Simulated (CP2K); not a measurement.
**CH3BSTe (SMILES [TeH]B1CS1): GFN2-xTB**

Aim: the energy change on altering one bond length of CH3BSTe at GFN2-xTB, from 2 runs. 

The results are computed with CP2K 2026.2.

5 further runs of the same task are left out: 4 that didn't finish, 1 set aside as unsound or not needed.

## Step 1: Starting point

CH3BSTe: 7 atoms, total charge 0, spin state singlet. As SMILES, `[TeH]B1CS1`. Geometry: a GFN2-xTB relaxation, a rough one for these elements and not checked as a minimum. This is one conformer, not always the lowest.

Bond lengths: Te1–B2 2.084 Å, B2–C3 1.538 Å, B2–S4 1.746 Å, C3–S4 1.851 Å, Te1–H5 1.644 Å, C3–H6 1.083 Å, C3–H7 1.084 Å. Some angles: Te1–B2–C3 149.5°, Te1–B2–S4 142.2°, C3–B2–S4 68.3°, B2–C3–S4 61.2°, B2–S4–C3 50.5°, B2–Te1–H5 92.5°, B2–C3–H6 122.5°, B2–C3–H7 122.7°, S4–C3–H6 112.9°, S4–C3–H7 113.0°.

## Step 2: A single-point energy at GFN2-xTB

molecule.xyz

```xyz
7

Te    -2.295450     0.729100    -0.282290
B     -0.518610    -0.247680     0.200260
C      1.015400    -0.322370     0.123650
S      0.103010    -1.647210     1.039270
H     -1.504890     1.918380    -1.095960
H      1.537620    -0.695350    -0.749180
H      1.662930     0.265130     0.764250
```

molecule.inp

```
&GLOBAL
  PROJECT molecule
  RUN_TYPE ENERGY
  PRINT_LEVEL MEDIUM
&END GLOBAL
&FORCE_EVAL
  METHOD QUICKSTEP
  &DFT
    CHARGE 0
    MULTIPLICITY 1
    &QS
      METHOD XTB
      EPS_DEFAULT 1.0E-10
      &XTB
        GFN_TYPE TBLITE
        &TBLITE
          METHOD GFN2
        &END TBLITE
        CHECK_ATOMIC_CHARGES F
      &END XTB
    &END QS
    &POISSON
      PERIODIC NONE
      POISSON_SOLVER ANALYTIC
    &END POISSON
    &SCF
      SCF_GUESS ATOMIC
      EPS_SCF 1.0E-06
      MAX_SCF 150
      ADDED_MOS 4
      &DIAGONALIZATION
        ALGORITHM STANDARD
      &END DIAGONALIZATION
      &MIXING
        METHOD DIRECT_P_MIXING
        ALPHA 0.4
      &END MIXING
    &END SCF
    &PRINT
      &MOMENTS
        PERIODIC F
        REFERENCE COM
        MAX_MOMENT 1
      &END MOMENTS
      &MO ON
        ENERGIES T
        OCCUPATION_NUMBERS T
        NDIGITS 6
        &EACH
          QS_SCF 0
        &END EACH
        ADD_LAST NUMERIC
      &END MO
      &HIRSHFELD OFF
      &END HIRSHFELD
    &END PRINT
  &END DFT
  &SUBSYS
    &CELL
      ABC [angstrom] 12 11.6 10.1
      PERIODIC NONE
    &END CELL
    &TOPOLOGY
      COORD_FILE_NAME molecule.xyz
      COORD_FILE_FORMAT XYZ
      &CENTER_COORDINATES
      &END CENTER_COORDINATES
    &END TOPOLOGY
  &END SUBSYS
&END FORCE_EVAL
```

Launch:

```
$ OMP_NUM_THREADS=1 cp2k.psmp molecule.inp > molecule.out
```

Log:

```text
CP2K| version string:                                       CP2K version 2026.2
[...]
 GLOBAL| Method name                                                        CP2K
[...]
 GLOBAL| Run type                                                         ENERGY
[...]
                             - Atoms:                                          7
[...]
                             - Spherical basis functions:                     29
[...]
 Number of electrons:                                                         22
[...]
  *** SCF run converged in    17 steps ***
[...]
  Fermi energy:                                                -0.27024628254350
[...]
 TB_DIPOLE| Moment [Debye]         -0.90761461       2.17117190      -1.30642301
 TB_DIPOLE| Derivative [a.u.]       0.00000000       0.00000000       0.00000000
[...]
 ENERGY| Total FORCE_EVAL ( QS ) energy [hartree]            -11.223777336312127
[...]
```

It took 0.82 s on 1 thread of Intel Xeon 6975P-C (Granite Rapids), shared host; peak memory 0.19 GiB.

## Step 3: The distorted shape

molecule.xyz

```xyz
7

Te    -3.361549     1.315165    -0.571819
B     -0.518610    -0.247680     0.200260
C      1.015400    -0.322370     0.123650
S      0.103010    -1.647210     1.039270
H     -2.570989     2.504445    -1.385489
H      1.537620    -0.695350    -0.749180
H      1.662930     0.265130     0.764250
```

run.inp

```
&force_eval
   method QUICKSTEP
   &dft
      charge 0
      multiplicity 1
      &qs
         method XTB
         eps_default 1.0E-10
         &xtb
            gfn_type TBLITE
            &tblite
               method GFN2
            &end tblite
            check_atomic_charges F
         &end xtb
      &end qs
      &poisson
         periodic NONE
         poisson_solver ANALYTIC
      &end poisson
      &scf
         scf_guess ATOMIC
         eps_scf 1.0E-06
         max_scf 150
         added_mos 4
         &diagonalization
            algorithm STANDARD
         &end diagonalization
         &mixing
            method DIRECT_P_MIXING
            alpha 0.4
         &end mixing
      &end scf
      &print
         &moments
            periodic F
            reference COM
            max_moment 1
         &end moments
         &mo ON
            energies T
            occupation_numbers T
            ndigits 6
            &each
               qs_scf 0
            &end each
            add_last NUMERIC
         &end mo
         &hirshfeld OFF
         &end hirshfeld
      &end print
   &end dft
   &subsys
      &cell
         abc [angstrom] 13 12.2 10.4
         periodic NONE
      &end cell
      &topology
         coord_file_name molecule.xyz
         coord_file_format XYZ
         &center_coordinates
         &end center_coordinates
      &end topology
   &end subsys
&end force_eval

&global
   project_name run
   run_type ENERGY
   print_level MEDIUM
&end global
```

Launch:

```
$ OMP_NUM_THREADS=1 cp2k.psmp run.inp > run.out
```

Log:

```text
CP2K| version string:                                       CP2K version 2026.2
[...]
 GLOBAL| Method name                                                        CP2K
[...]
 GLOBAL| Run type                                                         ENERGY
[...]
                             - Atoms:                                          7
[...]
                             - Spherical basis functions:                     29
[...]
 Number of electrons:                                                         22
[...]
  *** SCF run converged in    27 steps ***
[...]
  Fermi energy:                                                -0.32955840416818
[...]
 TB_DIPOLE| Moment [Debye]         -0.24856846       1.34939669      -0.83701244
 TB_DIPOLE| Derivative [a.u.]       0.00000000       0.00000000       0.00000000
[...]
 ENERGY| Total FORCE_EVAL ( QS ) energy [hartree]            -11.121746673932629
[...]
```

It took 0.82 s on 1 thread of Intel Xeon 6975P-C (Granite Rapids), shared host; peak memory 0.19 GiB.

## Step 4: Results

At GFN2-xTB:

| quantity | value |
| --- | --- |
| first shape: total energy | -11.22378 Eh |
| first shape: dipole moment (from atomic charges alone) | 2.69 D |
| first shape: HOMO energy | -10.10 eV |
| first shape: LUMO energy | -6.46 eV |
| first shape: HOMO–LUMO gap | 3.64 eV |
| distorted shape: total energy | -11.12175 Eh |
| distorted shape: dipole moment (from atomic charges alone) | 1.61 D |
| distorted shape: HOMO energy | -9.47 eV |
| distorted shape: LUMO energy | -8.47 eV |
| distorted shape: HOMO–LUMO gap | 1.00 eV |
| energy change with the Te1–B2 bond stretched from 2.084 to 3.335 Å | 2.776 eV |

One bond (distorted shape) is far stretched, which a spin-restricted single reference describes badly. With the Te1–B2 bond stretched from 2.084 to 3.335 Å the energy rises by 2.78 eV (64 kcal/mol). A restricted reference can't describe the breaking bond well at this length. The dipole (first shape) comes from point charges on the atoms alone, without atomic dipoles, so it is partial. The dipole (distorted shape) comes from point charges on the atoms alone, without atomic dipoles, so it is partial.
